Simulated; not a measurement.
**CBrCuO: levels of theory**

Aim: for CBrCuO, compare levels of theory; the runs are harmonic vibrations and relaxing the atoms.

Program: an electronic-structure code. Level of theory: DFT PBE0, Gaussian basis def2-TZVPP, and further levels as typed in the inputs. These are calculated values, not measurements.

2 further runs of the same task are left out: 2 that didn't finish. Runs told in other sessions of the task aren't counted.

**1. The system as given**

Bond lengths: O1–C2 1.124 Å, C2–Cu3 1.815 Å, Cu3–Br4 2.205 Å. Angles: O1–C2–Cu3 180.0°, C2–Cu3–Br4 180.0°.

Coordinates:

```xyz
4

O     0.0000    0.0000   -0.0194
C     0.0000    0.0000    1.1048
Cu    0.0000    0.0000    2.9199
Br    0.0000    0.0000    5.1247
```

**2. Harmonic vibrations: CBrCuO**

It takes the final geometry of an earlier run.

input.yaml reads:

```yaml
crystal:
  periodic: [false, false, false]
  atoms:
    - { symbol: O, position_ang: [0.0, 0.0, -0.01942686] }
    - { symbol: C, position_ang: [0.0, 0.0, 1.104848] }
    - { symbol: Cu, position_ang: [0.0, 0.0, 2.91990951] }
    - { symbol: Br, position_ang: [0.0, 0.0, 5.12466935] }
basis:
  gaussian: { orbitals: def2-TZVPP }
hamiltonian:
  xc: pbe0
phonons: {}
```

Run with:

```sh
$ dft run input.yaml --threads 8 --pin off --max-ram 12288MiB --backend cpu --events-out ev --progress --plain --runs-dir out
```

Standard output, cut to the lines that bear on the results:

```text
Warning: RAYON_NUM_THREADS=8 ignored (pool sized by the plan → 8); use --threads N
[...]
Functional definition: PBE0
[...]
1347 factors; their error is unknown
[...]
mean field -117756.45441964 eV, -4327.4698817301 hartree, gradient 3.5e-5 eV, S^2 0.000000; 0 other end points of the search recorded, 0 dependent functions left out
[...]
reference -117756.45445056 eV, -4327.4698828666 hartree; 39, 39 occupied and 135, 135 virtual orbitals, 1347 factors
[...]
1347 factors; their error is unknown
mean field -117756.45441567 eV, -4327.4698815842 hartree, gradient 1.6e-6 eV, S^2 0.000000; 0 other end points of the search recorded, 0 dependent functions left out
[...]
reference -117756.45444659 eV, -4327.4698827207 hartree; 39, 39 occupied and 135, 135 virtual orbitals, 1347 factors
[...]
1347 factors; their error is unknown
[...]
mean field -117756.45441567 eV, -4327.4698815842 hartree, gradient 1.6e-6 eV, S^2 0.000000; 0 other end points of the search recorded, 0 dependent functions left out
[...]
reference -117756.45444659 eV, -4327.4698827207 hartree; 39, 39 occupied and 135, 135 virtual orbitals, 1347 factors
[...]
1347 factors; their error is unknown
mean field -117756.45441567 eV, -4327.4698815842 hartree, gradient 1.6e-6 eV, S^2 0.000000; 0 other end points of the search recorded, 0 dependent functions left out
[...]
reference -117756.45444659 eV, -4327.4698827207 hartree; 39, 39 occupied and 135, 135 virtual orbitals, 1347 factors
[...]
reference -117756.45444979 eV, -4327.4698828381 hartree; 39, 39 occupied and 135, 135 virtual orbitals, 1347 factors
[...]
1347 factors; their error is unknown
[...]
mean field -117756.45441886 eV, -4327.4698817016 hartree, gradient 1.6e-6 eV, S^2 0.000000; 0 other end points of the search recorded, 0 dependent functions left out
[...]
reference -117756.45444979 eV, -4327.4698828381 hartree; 39, 39 occupied and 135, 135 virtual orbitals, 1347 factors
[...]
1347 factors; their error is unknown
mean field -117756.45437949 eV, -4327.4698802546 hartree, gradient 1.6e-6 eV, S^2 0.000000; 0 other end points of the search recorded, 0 dependent functions left out
[...]
reference -117756.45441041 eV, -4327.4698813912 hartree; 39, 39 occupied and 135, 135 virtual orbitals, 1347 factors
[...]
1347 factors; their error is unknown
mean field -117756.45437921 eV, -4327.4698802444 hartree, gradient 1.6e-6 eV, S^2 0.000000; 0 other end points of the search recorded, 0 dependent functions left out
[...]
reference -117756.45441013 eV, -4327.4698813809 hartree; 39, 39 occupied and 135, 135 virtual orbitals, 1347 factors
Total energy: -117756.45445056 eV, -4327.4698828666 hartree
Atom 0 at     0.000000     0.000000    -0.019427 Å, force    -0.000000     0.000000     0.000443 eV/Å
Atom 1 at     0.000000     0.000000     1.104848 Å, force     0.000000     0.000000    -0.000387 eV/Å
Atom 2 at     0.000000     0.000000     2.919910 Å, force    -0.000000    -0.000000    -0.000055 eV/Å
Atom 3 at     0.000000     0.000000     5.124669 Å, force     0.000000     0.000000    -0.000002 eV/Å
Dipole moment:    -0.000000    -0.000000    -0.995057 e Å
Vibrations: 63.82 63.82 270.31 361.65 361.65 462.16 2246.02 cm⁻¹, zero-point energy 0.237394 eV
```

Run time: 38 s. Hardware: 8 threads of Arm Neoverse V1, shared host; peak memory 0.51 GiB.

Harmonic frequencies from the force constants, with rigid motions projected out (i: imaginary):

| mode | cm⁻¹ |
| --- | --- |
| 1 | 64 |
| 2 | 64 |
| 3 | 271 |
| 4 | 362 |
| 5 | 362 |
| 6 | 463 |
| 7 | 2247 |

**3. Relaxing the atoms: wB97X-V, Gaussian basis def2-TZVPP**

input.yaml reads:

```yaml
relax:
  f_tol: 0.001
  max_steps: 200
crystal:
  periodic: [false, false, false]
  atoms:
    - { symbol: O, position_ang: [0.0, 0.0, 0.0] }
    - { symbol: C, position_ang: [0.0, 0.0, 1.13] }
    - { symbol: Cu, position_ang: [0.0, 0.0, 2.91] }
    - { symbol: Br, position_ang: [0.0, 0.0, 5.09] }
basis:
  gaussian: { orbitals: def2-TZVPP }
hamiltonian:
  xc: { name: wB97X-V }
```

Run with:

```sh
$ dft run input.yaml --threads 8 --pin off --max-ram 12288MiB --backend cpu --events-out ev --progress --plain --runs-dir out
```

Standard output, cut to the lines that bear on the results:

```text
Warning: RAYON_NUM_THREADS=8 ignored (pool sized by the plan → 8); use --threads N
[...]
Functional definition: wB97X-V
[...]
      + integral(e_c_pw_opposite_spin*poly(b97_u_opposite, cos0, cos1)) + vv10(b, c)
1304 factors; their error is unknown
189 factors; integrals over basis functions are off by at most 1.8e-5 eV
[...]
mean field -117762.83237803 eV, -4327.7042673779 hartree, gradient 3.4e-5 eV, S^2 0.000000; 0 other end points of the search recorded, 0 dependent functions left out
[...]
reference -117762.83237607 eV, -4327.7042673060 hartree; 39, 39 occupied and 135, 135 virtual orbitals, 1304 factors
relax step   1: F+E_penalty+E_count = -117762.83237803 eV  Δ(F+E_penalty+E_count) = +0.000e0 eV  max|allowed force component| = 1.396e0 eV/Å  Δτ_max = 0.0000 Å  (35 SCF iters, accepted)
[...]
relax step   6: F+E_penalty+E_count = -117762.86062623 eV  Δ(F+E_penalty+E_count) = -6.446e-9 eV  max|allowed force component| = 2.763e-5 eV/Å  Δτ_max = 0.0000 Å  (40 SCF iters, accepted)
1304 factors; their error is unknown
189 factors; integrals over basis functions are off by at most 1.8e-5 eV
[...]
mean field -117762.86062623 eV, -4327.7053054802 hartree, gradient 1.7e-5 eV, S^2 0.000000; 1 other end points of the search recorded, 0 dependent functions left out
[...]
reference -117762.86062428 eV, -4327.7053054084 hartree; 39, 39 occupied and 135, 135 virtual orbitals, 1304 factors
Total energy: -117762.86062428 eV, -4327.7053054084 hartree
Atom 0 at     0.000000     0.000000    -0.029914 Å, force    -0.000000     0.000000    -0.000028 eV/Å
Atom 1 at    -0.000000    -0.000000     1.094132 Å, force    -0.000000    -0.000000     0.000024 eV/Å
Atom 2 at    -0.000000    -0.000000     2.928099 Å, force    -0.000000    -0.000000    -0.000004 eV/Å
Atom 3 at     0.000000     0.000000     5.137683 Å, force     0.000000    -0.000000     0.000007 eV/Å
Dipole moment:     0.000000     0.000000    -1.113544 e Å
```

It took 30 s on 8 threads of Arm Neoverse V1, shared host; peak memory 0.64 GiB.

The steps of the relaxation:

```
step  E - E(step 1) (eV)  largest force component (eV/Å)
   1              0.0000                          1.3960
   2             -0.0186                          0.5570
   3             -0.0281                          0.1210
   4             -0.0282                          0.0091
   5             -0.0282                          0.0012
   6             -0.0282                          0.0000
```

Step 1 is the start.

Before: Bond lengths: O1–C2 1.130 Å, C2–Cu3 1.780 Å, Cu3–Br4 2.180 Å. Angles: O1–C2–Cu3 180.0°, C2–Cu3–Br4 180.0°.

After: Bond lengths: O1–C2 1.124 Å, C2–Cu3 1.834 Å, Cu3–Br4 2.210 Å. Angles: O1–C2–Cu3 180.0°, C2–Cu3–Br4 180.0°.

**4. Harmonic vibrations**

It takes the final geometry of step 3.

input.yaml reads:

```yaml
crystal:
  periodic: [false, false, false]
  atoms:
    - { symbol: O, position_ang: [0.0, 0.0, -0.02991392] }
    - { symbol: C, position_ang: [0.0, 0.0, 1.09413233] }
    - { symbol: Cu, position_ang: [0.0, 0.0, 2.92809905] }
    - { symbol: Br, position_ang: [0.0, 0.0, 5.13768254] }
basis:
  gaussian: { orbitals: def2-TZVPP }
hamiltonian:
  xc: { name: wB97X-V }
phonons: {}
```

Run with:

```sh
$ dft run input.yaml --threads 8 --pin off --max-ram 12288MiB --backend cpu --events-out ev --progress --plain --runs-dir out
```

Standard output, cut to the lines that bear on the results:

```text
Warning: RAYON_NUM_THREADS=8 ignored (pool sized by the plan → 8); use --threads N
[...]
Functional definition: wB97X-V
[...]
      + integral(e_c_pw_opposite_spin*poly(b97_u_opposite, cos0, cos1)) + vv10(b, c)
1304 factors; their error is unknown
189 factors; integrals over basis functions are off by at most 1.8e-5 eV
[...]
mean field -117762.86062623 eV, -4327.7053054802 hartree, gradient 3.6e-5 eV, S^2 0.000000; 0 other end points of the search recorded, 0 dependent functions left out
[...]
reference -117762.86062428 eV, -4327.7053054084 hartree; 39, 39 occupied and 135, 135 virtual orbitals, 1304 factors
[...]
1304 factors; their error is unknown
189 factors; integrals over basis functions are off by at most 1.8e-5 eV
mean field -117762.86062225 eV, -4327.7053053339 hartree, gradient 1.6e-6 eV, S^2 0.000000; 0 other end points of the search recorded, 0 dependent functions left out
[...]
reference -117762.86058398 eV, -4327.7053039274 hartree; 39, 39 occupied and 135, 135 virtual orbitals, 1304 factors
[...]
1304 factors; their error is unknown
189 factors; integrals over basis functions are off by at most 1.8e-5 eV
mean field -117762.86058559 eV, -4327.7053039866 hartree, gradient 1.6e-6 eV, S^2 0.000000; 0 other end points of the search recorded, 0 dependent functions left out
[...]
reference -117762.86058364 eV, -4327.7053039148 hartree; 39, 39 occupied and 135, 135 virtual orbitals, 1304 factors
Total energy: -117762.86062428 eV, -4327.7053054084 hartree
Atom 0 at     0.000000     0.000000    -0.029914 Å, force    -0.000000     0.000000    -0.000025 eV/Å
Atom 1 at     0.000000     0.000000     1.094132 Å, force    -0.000000    -0.000000     0.000021 eV/Å
Atom 2 at     0.000000     0.000000     2.928099 Å, force    -0.000000    -0.000000    -0.000002 eV/Å
Atom 3 at     0.000000     0.000000     5.137683 Å, force     0.000000    -0.000000     0.000006 eV/Å
Dipole moment:    -0.000000     0.000000    -1.113544 e Å
Vibrations: 65.11 65.11 268.33 356.15 356.15 445.35 2265.99 cm⁻¹, zero-point energy 0.236946 eV
```

Run time: 69 s. Hardware: 8 threads of Arm Neoverse V1, shared host; peak memory 0.63 GiB.

Harmonic frequencies from the force constants, with rigid motions projected out (i: imaginary):

| mode | cm⁻¹ |
| --- | --- |
| 1 | 65 |
| 2 | 65 |
| 3 | 269 |
| 4 | 356 |
| 5 | 356 |
| 6 | 447 |
| 7 | 2267 |

[end of part 1 of 2]
